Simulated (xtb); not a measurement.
# C2H8BOP (SMILES COB(C)P): GFN2-xTB (accuracy 3)

Aim: energy and forces of C2H8BOP. 

The results are computed with xtb 6.7.1 later snapshot.

8 further runs of the same task are left out: 8 set aside as unsound or not needed.

## (1) Starting point

The species is C2H8BOP (13 atoms), meant as a singlet with charge 0. As SMILES, `COB(C)P`. The shape was relaxed beforehand at GFN2-xTB. This is one conformer, not always the lowest.

Bond lengths: C1–O2 1.405 Å, O2–B3 1.325 Å, B3–C4 1.587 Å, B3–P5 1.949 Å, C1–H6 1.096 Å, C1–H7 1.093 Å, C1–H8 1.092 Å, C4–H9 1.089 Å, C4–H10 1.089 Å, C4–H11 1.086 Å, P5–H12 1.385 Å, P5–H13 1.380 Å. Some angles: C1–O2–B3 126.3°, O2–B3–C4 117.7°, O2–B3–P5 122.3°, C4–B3–P5 119.9°, O2–C1–H6 111.5°, O2–C1–H7 109.1°, O2–C1–H8 108.2°, B3–C4–H9 111.1°, B3–C4–H10 111.0°, B3–C4–H11 112.0°.

## (2) Energy and forces at GFN2-xTB (accuracy 3)

The input, coord:

```
$coord
     -3.268942736684     -1.922342797537      1.156814744451  c
     -1.403386209192     -1.433262779222     -0.667942596010  o
      0.628107169303     -0.002059801476     -0.364017943387  b
      2.530059821955      0.226162422595     -2.672072740221  c
      1.400532722744      1.668987216008      2.826161008423  p
     -2.658428917601     -1.325699568209      3.043555101800  h
     -4.995472113187     -0.911547190736      0.645020218119  h
     -3.648399742509     -3.949905545693      1.164449237994  h
      2.564471734685      2.144234439090     -3.416360271666  h
      4.454519112752     -0.209400551870     -2.089186717080  h
      2.025332871329     -1.032924299720     -4.213219983898  h
     -0.647779218260      3.297005169635      2.764064607968  h
      3.019404401927      3.450734389873      1.822754230769  h
$end
```

The run is started by

```
$ xtb --grad --acc 3 -- coord > xtb.out 2> xtb.err
```

The program printed:

```text
* xtb version 6.7.1
   ID    Z sym.   atoms
    1    6 c      1, 4
    2    8 o      2
    3    5 b      3
    4   15 p      5
    5    1 h      6-13

           -------------------------------------------------
          |                Calculation Setup                |
           -------------------------------------------------

          program call               : xtb --grad --acc 3 -- coord
          coordinate file            : coord
          omp threads                :                     1

           -------------------------------------------------
          |                 G F N 2 - x T B                 |
           -------------------------------------------------

      * Hamiltonian:
        H0-scaling (s, p, d)           1.850000    2.230000    2.230000
        zeta-weighting                 0.500000
      * Dispersion:
        s8                             2.700000
        a1                             0.520000
        a2                             5.000000
        s9                             5.000000
      * Repulsion:
        kExp                           1.500000    1.000000
        rExp                           1.000000
      * Coulomb:
        alpha                          2.000000
        third order                    shell-resolved
        anisotropic                    true
        a3                             3.000000
        a5                             4.000000
        cn-shift                       1.200000
        cn-exp                         4.000000
        max-rad                        5.000000

          ...................................................
          :                      SETUP                      :
          :.................................................:
          :  # basis functions                  34          :
          :  # atomic orbitals                  33          :
          :  # shells                           19          :
          :  # electrons                        30          :
          :  max. iterations                   250          :
          :  Hamiltonian                  GFN2-xTB          :
          :  restarted?                      false          :
          :  GBSA solvation                  false          :
          :  PC potential                    false          :
          :  electronic temp.          300.0000000     K    :
          :  accuracy                    3.0000000          :
          :  -> integral cutoff          0.2022879E+02      :
          :  -> integral neglect         0.3000000E-07      :
          :  -> SCF convergence          0.3000000E-05 Eh   :
          :  -> wf. convergence          0.3000000E-03 e    :
          :  Broyden damping             0.4000000          :
          :  net charge                          0          :
          :  unpaired electrons                  0          :
          ...................................................

 iter      E             dE          RMSdq      gap      omega  full diag
   1    -16.1067761 -0.161068E+02  0.617E+00    4.34       0.0  T
   2    -16.2998890 -0.193113E+00  0.482E+00    3.65       1.0  T
   3    -16.3511241 -0.512352E-01  0.253E+00    4.42       1.0  T
   4    -16.3496785  0.144562E-02  0.134E+00    4.04       1.0  T
   5    -16.3621443 -0.124658E-01  0.320E-01    4.30       1.0  T
   6    -16.3624636 -0.319298E-03  0.994E-02    4.37       1.0  T
   7    -16.3624842 -0.206760E-04  0.433E-02    4.36       1.0  T
   8    -16.3624914 -0.712946E-05  0.712E-03    4.35       3.9  T
   9    -16.3624917 -0.283780E-06  0.299E-03    4.35       9.3  T
  10    -16.3624917 -0.906631E-08  0.821E-04    4.35      33.8  T

   *** convergence criteria satisfied after 10 iterations ***

         #    Occupation            Energy/Eh            Energy/eV
      -------------------------------------------------------------
         1        2.0000           -0.7081394             -19.2695
       ...           ...                  ...                  ...
         9        2.0000           -0.4737967             -12.8927
        10        2.0000           -0.4624395             -12.5836
        11        2.0000           -0.4529868             -12.3264
        12        2.0000           -0.4484115             -12.2019
        13        2.0000           -0.4421183             -12.0307
        14        2.0000           -0.4207672             -11.4497
        15        2.0000           -0.3686918             -10.0326 (HOMO)
        16                         -0.2087699              -5.6809 (LUMO)
        17                         -0.1814300              -4.9370
        18                         -0.1369802              -3.7274
        19                         -0.0240713              -0.6550
        20                          0.0119140               0.3242
       ...                                ...                  ...
        33                          1.0587770              28.8108
      -------------------------------------------------------------
                  HL-Gap            0.1599219 Eh            4.3517 eV
             Fermi-level           -0.2887308 Eh           -7.8568 eV

 SCC (total)                   0 d,  0 h,  0 min,  0.005 sec
 SCC setup                      ...        0 min,  0.000 sec (  1.241%)
 Dispersion                     ...        0 min,  0.000 sec (  0.994%)
 classical contributions        ...        0 min,  0.000 sec (  0.164%)
 integral evaluation            ...        0 min,  0.001 sec ( 13.235%)
 iterations                     ...        0 min,  0.002 sec ( 54.918%)
 molecular gradient             ...        0 min,  0.001 sec ( 27.576%)
 printout                       ...        0 min,  0.000 sec (  1.654%)

         :::::::::::::::::::::::::::::::::::::::::::::::::::::
         ::                     SUMMARY                     ::
         :::::::::::::::::::::::::::::::::::::::::::::::::::::
         :: total energy             -16.199111134098 Eh    ::
         :: gradient norm              0.000025804301 Eh/a0 ::
         :: HOMO-LUMO gap              4.351697482637 eV    ::
         ::.................................................::
         :: SCC energy               -16.362474052445 Eh    ::
         :: -> isotropic ES            0.041122007278 Eh    ::
         :: -> anisotropic ES          0.002386224512 Eh    ::
         :: -> anisotropic XC          0.005036476634 Eh    ::
         :: -> dispersion             -0.006917568605 Eh    ::
         :: repulsion energy           0.163362918347 Eh    ::
         :: add. restraining           0.000000000000 Eh    ::
         :: total charge               0.000000000000 e     ::
         :::::::::::::::::::::::::::::::::::::::::::::::::::::

           -------------------------------------------------
          |                Property Printout                |
           -------------------------------------------------

    * Orbital Energies and Occupations

         #    Occupation            Energy/Eh            Energy/eV
      -------------------------------------------------------------
         1        2.0000           -0.7081394             -19.2695
       ...           ...                  ...                  ...
         3        2.0000           -0.6407131             -17.4347
         4        2.0000           -0.5814849             -15.8230
         5        2.0000           -0.5685835             -15.4719
         6        2.0000           -0.5525976             -15.0369
         7        2.0000           -0.5476234             -14.9016
         8        2.0000           -0.4769566             -12.9786
         9        2.0000           -0.4737967             -12.8927
        10        2.0000           -0.4624395             -12.5836
        11        2.0000           -0.4529868             -12.3264
        12        2.0000           -0.4484115             -12.2019
        13        2.0000           -0.4421183             -12.0307
        14        2.0000           -0.4207672             -11.4497
        15        2.0000           -0.3686918             -10.0326 (HOMO)
        16                         -0.2087699              -5.6809 (LUMO)
        17                         -0.1814300              -4.9370
        18                         -0.1369802              -3.7274
        19                         -0.0240713              -0.6550
        20                          0.0119140               0.3242
        21                          0.0388495               1.0571
        22                          0.0519903               1.4147
        23                          0.1380064               3.7553
        24                          0.1722519               4.6872
        25                          0.1911358               5.2011
        26                          0.2015842               5.4854
       ...                                ...                  ...
        33                          1.0587770              28.8108
      -------------------------------------------------------------
                  HL-Gap            0.1599219 Eh            4.3517 eV
             Fermi-level           -0.2887308 Eh           -7.8568 eV

     #   Z          covCN         q      C6AA      α(0)
     1   6          3.638     0.032    20.407     6.498
     2   8          1.642    -0.297    18.960     5.878
     3   5          2.650     0.349    16.590     6.864
     4   6          3.677    -0.196    24.622     7.109
     5  15          2.912    -0.285   173.653    23.677
     6   1          0.924     0.054     2.268     2.355
     7   1          0.924     0.055     2.258     2.350
     8   1          0.924     0.060     2.194     2.316
     9   1          0.925     0.046     2.366     2.406
    10   1          0.925     0.045     2.382     2.414
    11   1          0.925     0.042     2.417     2.431
    12   1          0.977     0.040     2.438     2.440
    13   1          0.977     0.053     2.272     2.355

 Mol. C6AA /au·bohr⁶  :       1853.639996
 Mol. C8AA /au·bohr⁸  :      55429.861385
 Mol. α(0) /au        :         69.093721

Wiberg/Mayer (AO) data.
largest (>0.10) Wiberg bond orders for each atom

 ---------------------------------------------------------------------------
     #   Z sym  total        # sym  WBO       # sym  WBO       # sym  WBO
 ---------------------------------------------------------------------------
     1   6      3.944 --     2      0.978     8      0.977     7      0.975
                             6      0.964
     2   8      2.366 --     3      1.308     1      0.978
     3   5      3.373 --     2      1.308     4      1.008     5      0.946
     4   6      3.981 --     3      1.008    11      0.984    10      0.970
                             9      0.967
     5  15      2.972 --    13      0.971    12      0.961     3      0.946
     6   1      0.997 --     1      0.964
     7   1      0.997 --     1      0.975
     8   1      0.996 --     1      0.977
     9   1      0.998 --     4      0.967
    10   1      0.998 --     4      0.970
    11   1      0.998 --     4      0.984
    12   1      0.998 --     5      0.961
    13   1      0.997 --     5      0.971
 ---------------------------------------------------------------------------

Topologies differ in total number of bonds
Writing topology from bond orders to xtbtopo.mol

molecular dipole:
                 x           y           z       tot (Debye)
 q only:       -0.462      -0.154      -0.125
   full:       -0.585      -0.060      -0.371       1.767
molecular quadrupole (traceless):
                xx          xy          yy          xz          yz          zz
 q only:        2.522       1.093       0.434      -3.177      -2.312      -2.956
  q+dip:        2.864       0.736       2.193      -3.750      -2.821      -5.057
   full:        3.275       0.450       2.336      -4.095      -2.780      -5.611

           -------------------------------------------------
          | TOTAL ENERGY              -16.199111134098 Eh   |
          | GRADIENT NORM               0.000025804301 Eh/α |
          | HOMO-LUMO GAP               4.351697482637 eV   |
           -------------------------------------------------

------------------------------------------------------------------------
------------------------------------------------------------------------
 total:
 * wall-time:     0 d,  0 h,  0 min,  0.011 sec
 *  cpu-time:     0 d,  0 h,  0 min,  0.011 sec
 * ratio c/w:     0.999 speedup
 SCF:
 * wall-time:     0 d,  0 h,  0 min,  0.005 sec
 *  cpu-time:     0 d,  0 h,  0 min,  0.005 sec
 * ratio c/w:     1.000 speedup
```

Standard error:

```text
normal termination of xtb
```

Run time: 0.021 s. Hardware: 1 thread of Arm Neoverse V2, shared host.

## (3) Results

Level: GFN2-xTB (accuracy 3).

```
                      quantity          value
                  total energy   -16.19911 Eh
                 dipole moment         1.77 D
                   HOMO energy      -10.03 eV
                   LUMO energy       -5.68 eV
                 HOMO–LUMO gap        4.35 eV
             dispersion energy  -18.16 kJ/mol
      largest force on an atom     0.001 eV/Å
mean polarisability (D4 model)     69.1 bohr³
```

Mulliken charges run from -0.30 on O2 to +0.35 on B3. The accuracy setting is loose, so the last digits carry no meaning.
